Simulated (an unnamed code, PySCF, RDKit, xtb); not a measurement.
# Which structure has the formula CH6Si2Te?

Given the formula CH6Si2Te and nothing else, which arrangement of the atoms is the most stable in the gas at 298.15 K, and what are its properties?

Plan: many cheap relaxations first (GFN2-xTB), then density-functional screening, relaxation at r2SCAN-D4/def2-SVP, vibrations and a final energy. The numbers are computed, not measured.

9 further runs of the same task are left out: 3 for a known fault of the program, 6 set aside as unsound or not needed.

### 1 Possible bonding patterns

A program enumerates the bonding patterns with one Lewis structure each (two rings at most, one unusual centre or charged pair), with their diastereomers. O–O, O–halogen and N–halogen bonds and N–N–N chains are not drawn. 

c008 C[Si@@H]1[SiH2][Te]1; c016 C1[SiH2][SiH]=[TeH]1; c047 [SiH3]C1=[TeH][SiH2]1; c049 C=[Te](=[SiH2])=[SiH2]; c058 [SiH3][C@@H]1[SiH2][Te]1; c062 [SiH2]1[C@H]2[SiH2][Te@@H]12; c063 [SiH3]C([SiH3])=[Te]; c066 C1[SiH2][SiH2][Te]1; c071 [SiH2]=[Te@@H]1=[SiH]C1; c081 C1[SiH2][Te][SiH2]1; c087 C=[Te]1[SiH2][SiH2]1; c090 [SiH3][C@@H]1[SiH]=[TeH]1; c101 [SiH3]C#[Te][SiH3]; c119 [SiH2]=C[SiH2][TeH]; c133 C[Si]1=[TeH][SiH2]1; c136 [SiH2]=C[TeH]=[SiH2]; c141 C[Te](#[SiH])=[SiH2]; c162 C[SiH2][Te]#[SiH]; c191 C[Te][SiH]=[SiH2]; c198 C[Si](=[SiH2])[TeH]; c223 C1[Si@@H]2[SiH2][Te@H]12; c230 [SiH3]C[Si]#[TeH]; c250 [SiH]#[Te]C[SiH3]; c292 [SiH3]/[SiH]=C\[TeH]; c308 C=[SiH][Te][SiH3]; c329 C=[Te](#[SiH])[SiH3]; c341 C[SiH]=[Te]=[SiH2]; c350 [SiH3][Te]1=C[SiH2]1; c388 C#[Te][SiH2][SiH3]; c398 [SiH3]C[SiH]=[Te]; c399 C1=[TeH][SiH2][SiH2]1; c402 C#[TeH]=[SiH][SiH3]; c422 C=[Si]([SiH3])[TeH]; c424 [TeH]C1[SiH2][SiH2]1; c448 [SiH2]=[Te]1C[SiH2]1; c458 [SiH]#[Te@@H]1C[SiH2]1; c471 [SiH3][Si@@H]1C[Te]1; c474 [SiH3][Si@@H]1C=[TeH]1; c490 C1[Si@H]2[SiH2][Te@H]12; c504 [SiH2]=[TeH]#C[SiH3]; and 37 more.

Candidates are built by distance geometry, with a force field where one applies, in up to four conformers (letters a to d). 10 starts with atoms placed at random are added, to find patterns that the rules miss.

### 2 Search with GFN2-xTB

All 99 starts are relaxed the same way. One of them, c292a (enumerated, embedded by distance geometry and UFF), in full:

Input file start.xyz:

```xyz
10
c292a
C      1.477536    -0.239360     0.898478
Si     0.668192     1.050038    -2.140073
Si     0.825343     1.029872     0.109866
Te     2.231131    -1.965503    -0.160690
H      0.018423     2.315662    -2.531639
H     -0.171135    -0.077438    -2.556105
H      1.971767     0.949995    -2.743666
H      0.315652     2.167417     0.859784
H      1.535734    -0.258247     1.969821
H      0.622178    -2.641285    -0.116983
```

The run is started by

```sh
$ xtb start.xyz --gfn 2 --opt
```

What it wrote (excerpt; [...] marks lines left out):

```text
* xtb version 6.7.1
[...]
          :  # basis functions                  40          :
[...]
          :  # electrons                        24          :
[...]
          :  Hamiltonian                  GFN2-xTB          :
[...]
          :  net charge                          0          :
          :  unpaired electrons                  0          :
[...]
   *** convergence criteria satisfied after 15 iterations ***
[...]
   *** GEOMETRY OPTIMIZATION CONVERGED AFTER 11 ITERATIONS ***
[...]
   *** convergence criteria satisfied after 3 iterations ***
[...]
         ::                     SUMMARY                     ::
         :::::::::::::::::::::::::::::::::::::::::::::::::::::
         :: total energy             -11.651745861243 Eh    ::
         :: gradient norm              0.000803135344 Eh/a0 ::
         :: HOMO-LUMO gap              2.194404961012 eV    ::
         ::.................................................::
         :: SCC energy               -11.755595323804 Eh    ::
         :: -> isotropic ES            0.018522577191 Eh    ::
         :: -> anisotropic ES         -0.000077385789 Eh    ::
         :: -> anisotropic XC         -0.001255993577 Eh    ::
         :: -> dispersion             -0.008935501650 Eh    ::
         :: repulsion energy           0.103849462561 Eh    ::
         :: add. restraining           0.000000000000 Eh    ::
         :: total charge              -0.000000000000 e     ::
         :::::::::::::::::::::::::::::::::::::::::::::::::::::
[...]
        12        2.0000           -0.3219900              -8.7618 (HOMO)
        13                         -0.2413471              -6.5674 (LUMO)
[...]
          | TOTAL ENERGY              -11.651745861243 Eh   |
          | GRADIENT NORM               0.000803135344 Eh/α |
          | HOMO-LUMO GAP               2.194404961012 eV   |
           -------------------------------------------------
[...]
```

### 3 Distinct minima at GFN2-xTB

94 of the 99 relaxations converged; 4 ended on a minimum already found. 90 distinct structures remain, the lowest 22 here:

```
label   start               SMILES after     spin  energy (kcal/mol)           note
c081a   drawn        C1[SiH2][Te][SiH2]1  singlet                0.0               
c398a   drawn          [SiH3]C[SiH]=[Te]  singlet                9.1               
c398b   drawn          [SiH3]C[SiH]=[Te]  singlet               10.5               
c754a   drawn          C[SiH2][SiH]=[Te]  singlet               13.3               
c754b   drawn          C[SiH2][SiH]=[Te]  singlet               13.3               
c775a   drawn         C[Si]([SiH3])=[Te]  singlet               13.3               
c693a   drawn      [CH3][Si][Te][SiH3] ‡  singlet               14.6               
c162a   drawn     [CH3][SiH2][Te][SiH] ‡  singlet               19.1               
c066a   drawn        C1[SiH2][SiH2][Te]1  singlet               22.1               
c008a   drawn       C[Si@@H]1[SiH2][Te]1  singlet               23.3               
c058a   drawn   [SiH3][C@@H]1[SiH2][Te]1  singlet               25.6               
c230a   drawn     [SiH3][CH2][Si][TeH] ‡  singlet               28.9               
c308a   drawn          C=[SiH][Te][SiH3]  singlet               29.4               
c471a   drawn       [SiH3][Si@@H]1C[Te]1  singlet               30.6               
c250a   drawn     [SiH][Te][CH2][SiH3] ‡  singlet               31.0               
c838a   drawn  [CH2]1[SiH][TeH][SiH2]1 ‡  singlet               31.6               
c749a   drawn      [CH3][Te][Si][SiH3] ‡  singlet               33.1               
c903a   drawn  [CH]1[SiH2][TeH][SiH2]1 ‡  singlet               33.4  bonds changed
c518a   drawn     [CH3][SiH2][Si][TeH] ‡  singlet               34.3               
c119b   drawn        [SiH2]=C[SiH2][TeH]  singlet               36.2               
 c431  random       [SiH3]/C=[SiH]\[TeH]  singlet               36.9               
c119a   drawn        [SiH2]=C[SiH2][TeH]  singlet               37.1
```

‡ marks the bonded skeleton alone, with all bonds drawn single: no Lewis structure was assigned that passes a check against the bond lengths.

### 4 Second filter: single points

A choice of the minima (the low ones first, few conformers of a pattern, up to a cap) and the lowest that fell apart get a single point at r2SCAN-D4/def2-SVP on the tight-binding geometry, and one at HF/STO-3G for comparison. The lowest singlets are also tried as triplets at the same geometry (label ending in t). The first, c081a:

Input file input.yaml:

```yaml
crystal:
  periodic: [false, false, false]
  atoms:
    - symbol: C
      position_ang: [0.448322, -0.078928, -1.229803]
    - symbol: Si
      position_ang: [0.776353, 1.745120, -0.769835]
    - symbol: Si
      position_ang: [1.534557, -1.036269, 0.015185]
    - symbol: Te
      position_ang: [2.372039, 1.091033, 1.057267]
    - symbol: H
      position_ang: [-0.604487, -0.340530, -1.139705]
    - symbol: H
      position_ang: [0.724773, -0.294522, -2.260448]
    - symbol: H
      position_ang: [-0.424775, 2.444306, -0.315995]
    - symbol: H
      position_ang: [1.371556, 2.513385, -1.861932]
    - symbol: H
      position_ang: [0.758168, -1.894027, 0.908891]
    - symbol: H
      position_ang: [2.562038, -1.852223, -0.629536]
basis:
  gaussian: {orbitals: def2-SVP}
hamiltonian: {xc: {name: r2SCAN}, dispersion: d4}
scf: {lower_state_search: "off"}
```

The run is started by

```sh
$ dft run input.yaml --threads 2 --pin off --max-ram 4350MiB --events-out events.jsonl --progress --plain --runs-dir runs
```

What it wrote (excerpt; [...] marks lines left out):

```text
Warning: RAYON_NUM_THREADS=2 ignored (pool sized by the plan → 2); use --threads N
Functional definition: r2SCAN
  name "r2SCAN"
[...]
1218 factors; their error is unknown
[...]
mean field -24179.25397378 eV, -888.5711942494 hartree, gradient 6.7e-6 eV, S^2 0.000000; 0 other end points of the search recorded, 0 dependent functions left out
reference -24179.25398411 eV, -888.5711946292 hartree; 32, 32 occupied and 74, 74 virtual orbitals, 1218 factors
Total energy: -24179.32492571 eV, -888.5738016848 hartree
Checks for a lower state left out: stability, starts, cluster_reference, orbital_swaps, neighbouring_geometries, increment
```

Run time: 2 s. Hardware: 2 threads of Intel Xeon at 2.70GHz, shared host.

Relative energies in kcal/mol, each column from its lowest structure that stays in one piece:

```
 label                        SMILES     spin  GFN2-xTB  HF/STO-3G  r2SCAN-D4/def2-SVP
 c081a           C1[SiH2][Te][SiH2]1  singlet       0.0        0.0                 0.0
 c008a          C[Si@@H]1[SiH2][Te]1  singlet      23.3       26.7                 5.2
 c775a            C[Si]([SiH3])=[Te]  singlet      13.3       42.4                19.6
 c398a             [SiH3]C[SiH]=[Te]  singlet       9.1       48.0                19.8
 c754a             C[SiH2][SiH]=[Te]  singlet      13.3       42.9                20.1
 c754b             C[SiH2][SiH]=[Te]  singlet      13.3       43.7                20.4
 c398b             [SiH3]C[SiH]=[Te]  singlet      10.5       49.7                21.6
 c066a           C1[SiH2][SiH2][Te]1  singlet      22.1       23.8                24.8
 c162a        [CH3][SiH2][Te][SiH] ‡  singlet      19.1       38.0                29.2
 c693a         [CH3][Si][Te][SiH3] ‡  singlet      14.6       35.6                29.7
 c058a      [SiH3][C@@H]1[SiH2][Te]1  singlet      25.6       54.1                32.9
 c230a        [SiH3][CH2][Si][TeH] ‡  singlet      28.9       57.4                40.8
 c308a             C=[SiH][Te][SiH3]  singlet      29.4       79.6                42.3
c775at            C[Si]([SiH3])=[Te]  triplet         –          –                56.4
  c907  [H][H].[SiH][CH2][SiH][Te] ‡  singlet      72.8      128.8                82.3
c081at           C1[SiH2][Te][SiH2]1  triplet         –          –                90.4
c008at          C[Si@@H]1[SiH2][Te]1  triplet         –          –                95.3
```

‡ marks the bonded skeleton alone, with all bonds drawn single: no Lewis structure was assigned that passes a check against the bond lengths.

### 5 Patterns that tight binding lost

Their starts are relaxed at r2SCAN-D4/def2-SVP instead (label ending in r). The first, c006ar:

Input file input.yaml:

```yaml
crystal:
  periodic: [false, false, false]
  atoms:
    - {symbol: C, position_ang: [-2.470231, 1.756756, 0.043403]}
    - {symbol: Si, position_ang: [0.034331, 0.626408, -1.812239]}
    - {symbol: Si, position_ang: [-1.982621, 0.216766, 0.943933]}
    - {symbol: Te, position_ang: [-2.404010, 0.299572, -1.354842]}
    - {symbol: H, position_ang: [0.315098, 2.049180, -1.579454]}
    - {symbol: H, position_ang: [0.810606, -0.168800, -0.845833]}
    - {symbol: H, position_ang: [0.319068, 0.274043, -3.177833]}
    - {symbol: H, position_ang: [-1.541531, -0.491373, 2.152611]}
    - {symbol: H, position_ang: [-1.696529, 2.541111, 0.024898]}
    - {symbol: H, position_ang: [-3.479853, 2.091906, 0.299505]}
basis:
  gaussian:
    orbitals: def2-SVP
relax:
  f_tol: 0.01
hamiltonian:
  xc: r2scan
  dispersion: d4
scf:
  lower_state_search: "off"
```

The run is started by

```sh
$ dft run input.yaml --threads 2 --pin off --max-ram 4350MiB --events-out events.jsonl --progress --plain --runs-dir runs
```

What it wrote (excerpt; [...] marks lines left out):

```text
Warning: RAYON_NUM_THREADS=2 ignored (pool sized by the plan → 2); use --threads N
[...]
[... 2 set-up lines as earlier in the session ...]
[...]
1218 factors; their error is unknown
[...]
mean field -24173.34302962 eV, -888.3539710580 hartree, gradient 2.9e-6 eV, S^2 0.000000; 0 other end points of the search recorded, 0 dependent functions left out
[...]
reference -24173.34303994 eV, -888.3539714374 hartree; 32, 32 occupied and 74, 74 virtual orbitals, 1218 factors
[...]
Atom 6 at     0.342763     0.608980    -3.090486 Å, force     0.001674    -0.000206     0.001142 eV/Å
Atom 7 at    -0.731187     0.342847     1.171182 Å, force    -0.002195     0.001846    -0.002809 eV/Å
Atom 8 at    -1.887813     2.538376    -0.032160 Å, force    -0.004221    -0.002267     0.002768 eV/Å
Atom 9 at    -3.641862     2.106911     0.136414 Å, force     0.009164    -0.006860     0.002732 eV/Å
Dipole moment:     0.152318     0.268340    -0.471246 e Å
Checks for a lower state left out: stability, starts, cluster_reference, orbital_swaps, neighbouring_geometries, increment
```

Wall time 67 s (2 threads of Intel Xeon at 2.70GHz, shared host).

Energies at r2SCAN-D4/def2-SVP after that relaxation, from the lowest structure of the screen (which was not relaxed at this level):

```
 label                    SMILES     spin  energy (kcal/mol)
c006ar  [SiH3][Te]1[CH2][SiH]1 ‡  singlet               53.6
c133ar  [CH3][Si]1[SiH2][TeH]1 ‡  singlet               41.4
c376ar  [CH3][Te]1[SiH][SiH2]1 ‡  singlet               44.1
```

‡ marks the bonded skeleton alone, with all bonds drawn single: no Lewis structure was assigned that passes a check against the bond lengths.

### 6 Third filter: density-functional geometries

4 candidates are relaxed at r2SCAN-D4/def2-SVP (chosen among the lowest in one piece). The first, c081a:

Input file input.yaml:

```yaml
crystal:
  periodic: [false, false, false]
  atoms:
    - {symbol: C, position_ang: [0.448322, -0.078928, -1.229803]}
    - {symbol: Si, position_ang: [0.776353, 1.745120, -0.769835]}
    - {symbol: Si, position_ang: [1.534557, -1.036269, 0.015185]}
    - {symbol: Te, position_ang: [2.372039, 1.091033, 1.057267]}
    - {symbol: H, position_ang: [-0.604487, -0.340530, -1.139705]}
    - {symbol: H, position_ang: [0.724773, -0.294522, -2.260448]}
    - {symbol: H, position_ang: [-0.424775, 2.444306, -0.315995]}
    - {symbol: H, position_ang: [1.371556, 2.513385, -1.861932]}
    - {symbol: H, position_ang: [0.758168, -1.894027, 0.908891]}
    - {symbol: H, position_ang: [2.562038, -1.852223, -0.629536]}
basis:
  gaussian:
    orbitals: def2-SVP
total_charge: 0
hamiltonian:
  xc: {name: r2SCAN}
  dispersion: d4
scf:
  lower_state_search: off
relax:
  f_tol: 0.003
```

The run is started by

```sh
$ dft run input.yaml --threads 2 --pin off --max-ram 4350MiB --events-out events.jsonl --progress --plain --runs-dir runs
```

What it wrote (excerpt; [...] marks lines left out):

```text
Warning: RAYON_NUM_THREADS=2 ignored (pool sized by the plan → 2); use --threads N
[...]
[... 2 set-up lines as earlier in the session ...]
[...]
1218 factors; their error is unknown
[...]
mean field -24179.25397353 eV, -888.5711942403 hartree, gradient 3.4e-6 eV, S^2 0.000000; 0 other end points of the search recorded, 0 dependent functions left out
[...]
reference -24179.25398386 eV, -888.5711946200 hartree; 32, 32 occupied and 74, 74 virtual orbitals, 1218 factors
[...]
Atom 6 at    -0.420868     2.430917    -0.271277 Å, force    -0.000115    -0.000409     0.002599 eV/Å
Atom 7 at     1.413804     2.502737    -1.851358 Å, force     0.002348    -0.000442    -0.000075 eV/Å
Atom 8 at     0.749246    -1.860635     0.940206 Å, force    -0.000670     0.001523     0.002039 eV/Å
Atom 9 at     2.592236    -1.819374    -0.631265 Å, force     0.001856     0.001388    -0.000558 eV/Å
Dipole moment:    -0.232478    -0.141821    -0.277852 e Å
Checks for a lower state left out: stability, starts, cluster_reference, orbital_swaps, neighbouring_geometries, increment
```

Run time: 17 s. Hardware: 2 threads of Intel Xeon at 2.70GHz, shared host.

Energy change by step (eV): 0.0000, -0.0183, -0.0868, -0.0950, -0.0954, -0.0955.

After the run. Bond lengths: C1–Si2 1.897 Å, C1–Si3 1.897 Å, Si2–Te4 2.530 Å, Si3–Te4 2.530 Å, C1–H5 1.103 Å, C1–H6 1.103 Å, Si2–H7 1.494 Å, Si2–H8 1.494 Å, Si3–H9 1.494 Å, Si3–H10 1.494 Å. Some angles: C1–Si2–Te4 95.6°, Si2–C1–Si3 99.2°, C1–Si3–Te4 95.6°, Si2–Te4–Si3 69.6°, C1–Si2–H7 113.4°, C1–Si2–H8 113.5°, Te4–Si2–H7 112.8°, Te4–Si2–H8 112.8°, Si2–C1–H5 112.5°, Si2–C1–H6 112.3°.

(Part 1 of 3 ends here.)
